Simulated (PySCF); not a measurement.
# CH10B2NP: core binding energies at several levels of theory, part 3 of 4

PySCF 2.14.0. Atoms count from 0.

## (7) Core-electron binding energies: HF, X2C

The job: settings as JSON, then the geometry in Å.

```
{"job": {"kind": "xps", "xc": "HF"}, "charge": 0, "multiplicity": 1}
B     -1.996925     1.497421     0.274243
N     -1.522834     0.240267    -0.058746
C     -0.862465    -0.182755    -1.287190
B      0.673474    -0.640081    -1.073700
P      1.634556     0.852703    -0.267290
H     -2.478325     1.676105     1.371431
H     -1.902682     2.396926    -0.535247
H     -1.581146    -0.501593     0.632505
H     -1.413472    -1.033151    -1.730393
H     -0.953714     0.641561    -2.013305
H      1.309296    -0.838900    -2.101105
H      0.841877    -1.526483    -0.242263
H      3.033716     0.684061    -0.136289
H      1.587738     2.107610    -0.924781
H      1.301909     1.253022     1.048858
```

With the program's defaults for keys left out, this is: delta-SCF UKS HF, pcX-2 on the ionised atom, pcseg-1 elsewhere, spin-free X2C.

Standard output:

```text
ground state, core basis on atom 0 (B), 155 functions
  cycle   1  E = -488.91354577  |g| = 4.10e-01
  cycle   2  E = -488.98285046  |g| = 1.09e-01
  cycle   3  E = -488.98829068  |g| = 3.44e-02
  cycle   4  E = -488.98879298  |g| = 7.52e-03
  cycle   5  E = -488.98881641  |g| = 2.85e-03
  cycle   6  E = -488.98881985  |g| = 7.31e-04
  cycle   7  E = -488.98882014  |g| = 1.84e-04
  E(ground) = -488.98882014 Eh
hole in B 1s of atom 0
  cycle   1  E = -481.41377435  |g| = 1.15e+00
  cycle   2  E = -481.69881639  |g| = 5.23e-01
  cycle   3  E = -481.80724731  |g| = 1.53e-01
  cycle   4  E = -481.81804424  |g| = 4.72e-02
  cycle   5  E = -481.81959234  |g| = 2.03e-02
  cycle   6  E = -481.82075739  |g| = 1.92e-02
  cycle   7  E = -481.82187207  |g| = 1.93e-02
  cycle   8  E = -481.82148684  |g| = 1.91e-02
  cycle   9  E = -481.81596435  |g| = 1.68e-02
  cycle  10  E = -481.81426528  |g| = 1.23e-02
[... 30 cycles left out ...]
  cycle  41  E = -481.81431976  |g| = 1.32e-02
  cycle  42  E = -481.81107556  |g| = 1.80e-02
  cycle  43  E = -481.81313437  |g| = 1.18e-02
  cycle  44  E = -481.81284038  |g| = 9.91e-03
  cycle  45  E = -481.81304998  |g| = 9.58e-03
  cycle  46  E = -481.81367457  |g| = 9.51e-03
  cycle  47  E = -481.81373791  |g| = 9.27e-03
  cycle  48  E = -481.81353784  |g| = 9.03e-03
  cycle  49  E = -481.81328611  |g| = 9.14e-03
  cycle  50  E = -481.81307385  |g| = 9.72e-03
hole again with damping 0.5
  cycle   1  E = -481.41377435  |g| = 1.15e+00
  cycle   2  E = -481.69881639  |g| = 5.23e-01
  cycle   3  E = -481.81431354  |g| = 8.90e-02
  cycle   4  E = -481.81755639  |g| = 4.34e-02
  cycle   5  E = -481.81853300  |g| = 2.91e-02
  cycle   6  E = -481.81972382  |g| = 2.04e-02
  cycle   7  E = -481.82080798  |g| = 1.92e-02
  cycle   8  E = -481.82220927  |g| = 1.94e-02
  cycle   9  E = -481.82088097  |g| = 1.87e-02
  cycle  10  E = -481.81540480  |g| = 1.58e-02
[... 60 cycles left out ...]
  cycle  71  E = -481.81030949  |g| = 1.63e-02
  cycle  72  E = -481.81070150  |g| = 1.49e-02
  cycle  73  E = -481.81220734  |g| = 1.01e-02
  cycle  74  E = -481.81209170  |g| = 1.05e-02
  cycle  75  E = -481.81211042  |g| = 1.05e-02
  cycle  76  E = -481.81476922  |g| = 1.04e-02
  cycle  77  E = -481.80930022  |g| = 2.01e-02
  cycle  78  E = -481.80907492  |g| = 2.08e-02
  cycle  79  E = -481.80908639  |g| = 2.08e-02
  cycle  80  E = -481.80904473  |g| = 2.09e-02
hole again, all orbitals by overlap
  cycle   1  E = -481.41377435  |g| = 1.15e+00
  cycle   2  E = -481.69881639  |g| = 5.23e-01
  cycle   3  E = -481.81431354  |g| = 8.90e-02
  cycle   4  E = -481.81755639  |g| = 4.34e-02
  cycle   5  E = -481.81853300  |g| = 2.91e-02
  cycle   6  E = -481.81972382  |g| = 2.04e-02
  cycle   7  E = -481.82080798  |g| = 1.92e-02
  cycle   8  E = -481.82220927  |g| = 1.94e-02
  cycle   9  E = -481.82088097  |g| = 1.87e-02
  cycle  10  E = -481.81540480  |g| = 1.58e-02
[... 60 cycles left out ...]
  cycle  71  E = -481.81030949  |g| = 1.63e-02
  cycle  72  E = -481.81070150  |g| = 1.49e-02
  cycle  73  E = -481.81220734  |g| = 1.01e-02
  cycle  74  E = -481.81209170  |g| = 1.05e-02
  cycle  75  E = -481.81211042  |g| = 1.05e-02
  cycle  76  E = -481.81476922  |g| = 1.04e-02
  cycle  77  E = -481.80930022  |g| = 2.01e-02
  cycle  78  E = -481.80907492  |g| = 2.08e-02
  cycle  79  E = -481.80908639  |g| = 2.08e-02
  cycle  80  E = -481.80904473  |g| = 2.09e-02
  E(ion) = -481.80904473 Eh   <S^2> = 1.0946   hole on atom = 1.000   binding energy = 195.372 eV
ground state, core basis on atom 1 (N), 155 functions
  cycle   1  E = -489.00646999  |g| = 2.94e-02
  cycle   2  E = -489.00654397  |g| = 5.65e-03
  cycle   3  E = -489.00654931  |g| = 3.40e-03
  cycle   4  E = -489.00655163  |g| = 3.02e-04
  E(ground) = -489.00655163 Eh
hole in N 1s of atom 1
  cycle   1  E = -473.45020298  |g| = 1.85e+00
  cycle   2  E = -473.85950451  |g| = 1.05e+00
  cycle   3  E = -474.15210510  |g| = 1.11e-01
  cycle   4  E = -474.15685543  |g| = 2.29e-02
  cycle   5  E = -474.15747017  |g| = 1.17e-02
  cycle   6  E = -474.15769408  |g| = 4.67e-03
  cycle   7  E = -474.15772958  |g| = 1.85e-03
  cycle   8  E = -474.15773538  |g| = 5.51e-04
  cycle   9  E = -474.15773582  |g| = 1.65e-04
  E(ion) = -474.15773582 Eh   <S^2> = 0.7782   hole on atom = 1.000   binding energy = 404.057 eV
ground state, core basis on atom 2 (C), 155 functions
  cycle   1  E = -488.99459443  |g| = 2.80e-02
  cycle   2  E = -488.99467376  |g| = 8.64e-03
  cycle   3  E = -488.99468731  |g| = 3.54e-03
  cycle   4  E = -488.99468997  |g| = 3.39e-04
  E(ground) = -488.99468997 Eh
hole in C 1s of atom 2
  cycle   1  E = -477.77037063  |g| = 1.50e+00
  cycle   2  E = -478.11404432  |g| = 7.95e-01
  cycle   3  E = -478.32543569  |g| = 1.13e-01
  cycle   4  E = -478.33102362  |g| = 2.30e-02
  cycle   5  E = -478.33162259  |g| = 1.50e-02
  cycle   6  E = -478.33199372  |g| = 8.99e-03
  cycle   7  E = -478.33219114  |g| = 3.19e-03
  cycle   8  E = -478.33221658  |g| = 9.46e-04
  cycle   9  E = -478.33221820  |g| = 4.11e-04
  E(ion) = -478.33221820 Eh   <S^2> = 0.7882   hole on atom = 1.000   binding energy = 290.141 eV
ground state, core basis on atom 3 (B), 155 functions
  cycle   1  E = -488.98811773  |g| = 2.33e-02
  cycle   2  E = -488.98818977  |g| = 4.66e-03
  cycle   3  E = -488.98819514  |g| = 2.14e-03
  cycle   4  E = -488.98819637  |g| = 3.87e-04
  E(ground) = -488.98819637 Eh
hole in B 1s of atom 3
  cycle   1  E = -481.44509269  |g| = 1.17e+00
  cycle   2  E = -481.75003945  |g| = 5.21e-01
  cycle   3  E = -481.86891835  |g| = 9.17e-02
  cycle   4  E = -481.87338294  |g| = 1.80e-02
  cycle   5  E = -481.87381591  |g| = 1.22e-02
  cycle   6  E = -481.87410191  |g| = 7.56e-03
  cycle   7  E = -481.87428425  |g| = 2.72e-03
  cycle   8  E = -481.87430779  |g| = 9.23e-04
  cycle   9  E = -481.87430947  |g| = 3.84e-04
  E(ion) = -481.87430947 Eh   <S^2> = 0.7871   hole on atom = 1.000   binding energy = 193.579 eV
ground state, core basis on atom 4 (P), 166 functions
  cycle   1  E = -489.09158880  |g| = 8.40e-02
  cycle   2  E = -489.09177478  |g| = 7.40e-03
  cycle   3  E = -489.09178526  |g| = 1.85e-03
  cycle   4  E = -489.09178657  |g| = 6.56e-04
  cycle   5  E = -489.09178684  |g| = 1.74e-04
  E(ground) = -489.09178684 Eh
hole in P 1s of atom 4
  cycle   1  E = -408.86504852  |g| = 4.68e+00
  cycle   2  E = -409.84261162  |g| = 1.07e+00
  cycle   3  E = -409.96535156  |g| = 1.08e-01
  cycle   4  E = -409.96904053  |g| = 2.01e-02
  cycle   5  E = -409.96927637  |g| = 5.55e-03
  cycle   6  E = -409.96932318  |g| = 2.79e-03
  cycle   7  E = -409.96933856  |g| = 1.61e-03
  cycle   8  E = -409.96934594  |g| = 7.65e-04
  cycle   9  E = -409.96934778  |g| = 2.54e-04
  E(ion) = -409.96934778 Eh   <S^2> = 0.7549   hole on atom = 1.000   binding energy = 2153.031 eV
hole in P 2p of atom 4
  cycle   1  E = -483.64942203  |g| = 1.34e+00
  cycle   2  E = -483.96553727  |g| = 4.70e-01
  cycle   3  E = -484.01155008  |g| = 3.20e-02
  cycle   4  E = -484.01220075  |g| = 1.16e-02
  cycle   5  E = -484.01233164  |g| = 5.17e-03
  cycle   6  E = -484.01237937  |g| = 2.58e-03
  cycle   7  E = -484.01239316  |g| = 1.43e-03
  cycle   8  E = -484.01239911  |g| = 5.99e-04
  cycle   9  E = -484.01240013  |g| = 1.75e-04
  E(ion) = -484.01240013 Eh   <S^2> = 0.7591   hole on atom = 1.002   binding energy = 138.217 eV
  2p3/2 = 137.952 eV   2p1/2 = 138.805 eV
```

Run time: 44 s. Hardware: 1 thread of Intel Xeon 6975P-C, shared host; peak memory 0.58 GiB.

Why it failed: The run did not converge. Numbers from the part that failed are no properties of the molecule.

## (8) Core-electron binding energies: SCAN, X2C

Same as in step 7 but for these lines:

```diff
@@ -1,2 +1,2 @@
-{"job": {"kind": "xps", "xc": "HF"}, "charge": 0, "multiplicity": 1}
+{"job": {"kind": "xps", "basis": "pcX-1"}, "charge": 0, "multiplicity": 1}
 B     -1.996925     1.497421     0.274243
```

With the program's defaults for keys left out, this is: delta-SCF UKS SCAN, pcX-1 on the ionised atom, pcseg-1 elsewhere, spin-free X2C.

Standard output:

```text
ground state, core basis on atom 0 (B), 134 functions
  cycle   1  E = -490.53887112  |g| = 4.69e-01
  cycle   2  E = -490.47143359  |g| = 6.68e-01
  cycle   3  E = -490.60947470  |g| = 1.49e-01
  cycle   4  E = -490.61542874  |g| = 3.71e-02
  cycle   5  E = -490.61571164  |g| = 1.46e-02
  cycle   6  E = -490.61576577  |g| = 3.99e-03
  cycle   7  E = -490.61576876  |g| = 8.19e-04
  cycle   8  E = -490.61576932  |g| = 3.29e-04
  E(ground) = -490.64792858 Eh
hole in B 1s of atom 0
  cycle   1  E = -483.04586280  |g| = 1.16e+00
  cycle   2  E = -481.22732928  |g| = 1.76e+00
  cycle   3  E = -483.23443142  |g| = 5.71e-01
  cycle   4  E = -483.42075799  |g| = 2.50e-01
  cycle   5  E = -483.43573565  |g| = 2.07e-01
  cycle   6  E = -483.45540279  |g| = 6.03e-02
  cycle   7  E = -483.45803388  |g| = 1.97e-02
  cycle   8  E = -483.45860951  |g| = 1.26e-02
  cycle   9  E = -483.45898434  |g| = 9.23e-03
  cycle  10  E = -483.45925737  |g| = 5.60e-03
  cycle  11  E = -483.45937295  |g| = 2.72e-03
  cycle  12  E = -483.45939846  |g| = 1.52e-03
  cycle  13  E = -483.45940306  |g| = 5.87e-04
  cycle  14  E = -483.45940284  |g| = 3.12e-04
  E(ion) = -483.49163731 Eh   <S^2> = 0.9327   hole on atom = 1.000   binding energy = 194.733 eV
ground state, core basis on atom 1 (N), 134 functions
  cycle   1  E = -490.61710867  |g| = 3.54e-02
  cycle   2  E = -490.61646319  |g| = 6.24e-02
  cycle   3  E = -490.61730690  |g| = 5.68e-03
  cycle   4  E = -490.61731181  |g| = 3.06e-03
  cycle   5  E = -490.61731491  |g| = 2.91e-04
  E(ground) = -490.64590864 Eh
hole in N 1s of atom 1
  cycle   1  E = -475.03509369  |g| = 1.86e+00
  cycle   2  E = -474.30709613  |g| = 2.11e+00
  cycle   3  E = -475.68017223  |g| = 4.09e-01
  cycle   4  E = -475.73454238  |g| = 1.17e-01
  cycle   5  E = -475.74102595  |g| = 4.47e-02
  cycle   6  E = -475.74206719  |g| = 8.06e-03
  cycle   7  E = -475.74209913  |g| = 3.15e-03
  cycle   8  E = -475.74210530  |g| = 1.23e-03
  cycle   9  E = -475.74210714  |g| = 5.37e-04
  cycle  10  E = -475.74210659  |g| = 1.05e-04
  E(ion) = -475.77010583 Eh   <S^2> = 0.7663   hole on atom = 1.000   binding energy = 404.791 eV
ground state, core basis on atom 2 (C), 134 functions
  cycle   1  E = -490.61579920  |g| = 4.32e-02
  cycle   2  E = -490.61513157  |g| = 6.82e-02
  cycle   3  E = -490.61615535  |g| = 8.99e-03
  cycle   4  E = -490.61616766  |g| = 5.58e-03
  cycle   5  E = -490.61617797  |g| = 6.76e-04
  cycle   6  E = -490.61617717  |g| = 1.34e-04
  E(ground) = -490.64637769 Eh
hole in C 1s of atom 2
  cycle   1  E = -479.37568996  |g| = 1.51e+00
  cycle   2  E = -478.35613304  |g| = 2.01e+00
  cycle   3  E = -479.86290517  |g| = 4.08e-01
  cycle   4  E = -479.91072774  |g| = 2.60e-01
  cycle   5  E = -479.94095558  |g| = 7.20e-02
  cycle   6  E = -479.94298949  |g| = 1.57e-02
  cycle   7  E = -479.94313611  |g| = 4.18e-03
  cycle   8  E = -479.94315124  |g| = 2.18e-03
  cycle   9  E = -479.94315584  |g| = 9.61e-04
  cycle  10  E = -479.94315674  |g| = 3.05e-04
  E(ion) = -479.97228929 Eh   <S^2> = 0.7693   hole on atom = 1.000   binding energy = 290.457 eV
ground state, core basis on atom 3 (B), 134 functions
  cycle   1  E = -490.61456149  |g| = 3.63e-02
  cycle   2  E = -490.61419779  |g| = 4.74e-02
  cycle   3  E = -490.61481129  |g| = 8.86e-03
  cycle   4  E = -490.61482523  |g| = 5.89e-03
  cycle   5  E = -490.61483343  |g| = 5.25e-04
  cycle   6  E = -490.61483438  |g| = 1.68e-04
  E(ground) = -490.64661772 Eh
hole in B 1s of atom 3
  cycle   1  E = -483.06002548  |g| = 1.18e+00
  cycle   2  E = -482.17789105  |g| = 1.62e+00
  cycle   3  E = -483.43590942  |g| = 2.83e-01
  cycle   4  E = -483.47997945  |g| = 1.04e-01
  cycle   5  E = -483.48594687  |g| = 3.10e-02
  cycle   6  E = -483.48640663  |g| = 1.09e-02
  cycle   7  E = -483.48646931  |g| = 6.12e-03
  cycle   8  E = -483.48649214  |g| = 2.95e-03
  cycle   9  E = -483.48649666  |g| = 1.44e-03
  cycle  10  E = -483.48649937  |g| = 4.68e-04
  E(ion) = -483.51971097 Eh   <S^2> = 0.7728   hole on atom = 1.000   binding energy = 193.933 eV
ground state, core basis on atom 4 (P), 146 functions
  cycle   1  E = -490.73252031  |g| = 2.13e-01
  cycle   2  E = -490.73257210  |g| = 2.65e-02
  cycle   3  E = -490.73254369  |g| = 2.97e-02
  cycle   4  E = -490.73279500  |g| = 3.61e-03
  cycle   5  E = -490.73279395  |g| = 3.20e-03
  cycle   6  E = -490.73279643  |g| = 2.87e-04
  E(ground) = -490.73239461 Eh
hole in P 1s of atom 4
  cycle   1  E = -410.51224541  |g| = 4.71e+00
  cycle   2  E = -406.98679515  |g| = 2.74e+00
  cycle   3  E = -395.41263559  |g| = 3.32e+00
  cycle   4  E = -411.47385478  |g| = 5.14e-01
  cycle   5  E = -411.57841566  |g| = 3.27e-01
  cycle   6  E = -411.63983497  |g| = 1.05e-01
  cycle   7  E = -411.64587711  |g| = 6.09e-02
  cycle   8  E = -411.64775090  |g| = 1.62e-02
  cycle   9  E = -411.64788567  |g| = 3.96e-03
  cycle  10  E = -411.64789235  |g| = 1.36e-03
  cycle  11  E = -411.64789403  |g| = 3.04e-04
  E(ion) = -411.64908208 Eh   <S^2> = 0.7519   hole on atom = 1.000   binding energy = 2151.967 eV
hole in P 2p of atom 4
  cycle   1  E = -485.24717065  |g| = 1.38e+00
  cycle   2  E = -481.63478967  |g| = 2.04e+00
  cycle   3  E = -485.07875201  |g| = 8.73e-01
  cycle   4  E = -485.58434242  |g| = 2.17e-01
  cycle   5  E = -485.60121839  |g| = 2.18e-01
  cycle   6  E = -485.62499832  |g| = 3.90e-02
  cycle   7  E = -485.62558637  |g| = 1.80e-02
  cycle   8  E = -485.62580577  |g| = 3.63e-03
  cycle   9  E = -485.62581331  |g| = 1.73e-03
  cycle  10  E = -485.62581532  |g| = 6.49e-04
  cycle  11  E = -485.62581491  |g| = 2.97e-04
  E(ion) = -485.63601647 Eh   <S^2> = 0.7531   hole on atom = 1.002   binding energy = 138.680 eV
  2p3/2 = 138.459 eV   2p1/2 = 139.347 eV
```

Wall time 23 s (1 thread of Intel Xeon 6975P-C, shared host); peak memory 0.58 GiB.

The holes in one table. −ε is the ground-state orbital energy:

| hole | stands for | environment | ΔSCF (eV; 2p as the shell's mean) | −ε (eV) | ⟨S²⟩ |
| --- | --- | --- | --- | --- | --- |
| B1s on B0 | B0 | boron bonded to N, 2 H | 194.73 (doubtful) | 179.0 | 0.933 |
| N1s on N1 | N1 | nitrogen bonded to C, B, H | 404.79 | 385.8 | 0.766 |
| C1s on C2 | C2 | sp3 CH2 bonded to B and N | 290.46 | 273.5 | 0.769 |
| B1s on B3 | B3 | boron bonded to C, P, 2 H | 193.93 | 178.6 | 0.773 |
| P1s on P4 | P4 | phosphorus bonded to B, 3 H | 2151.97 | 2094.4 | 0.752 |
| P2p on P4 | P4 | phosphorus bonded to B, 3 H | 138.76 | 127.5 | 0.753 |

Doubtful: the ion did not converge, its hole moved, or its ⟨S²⟩ is well above 0.75.

With the spin-orbit splitting: P4 2p3/2 138.46, 2p1/2 139.35 eV. The table gives each 2p level as the mean over the whole 2p shell (two parts 2p3/2, one part 2p1/2), which differs a little from the single hole in the log.

(Continued in part 4 of 4.)
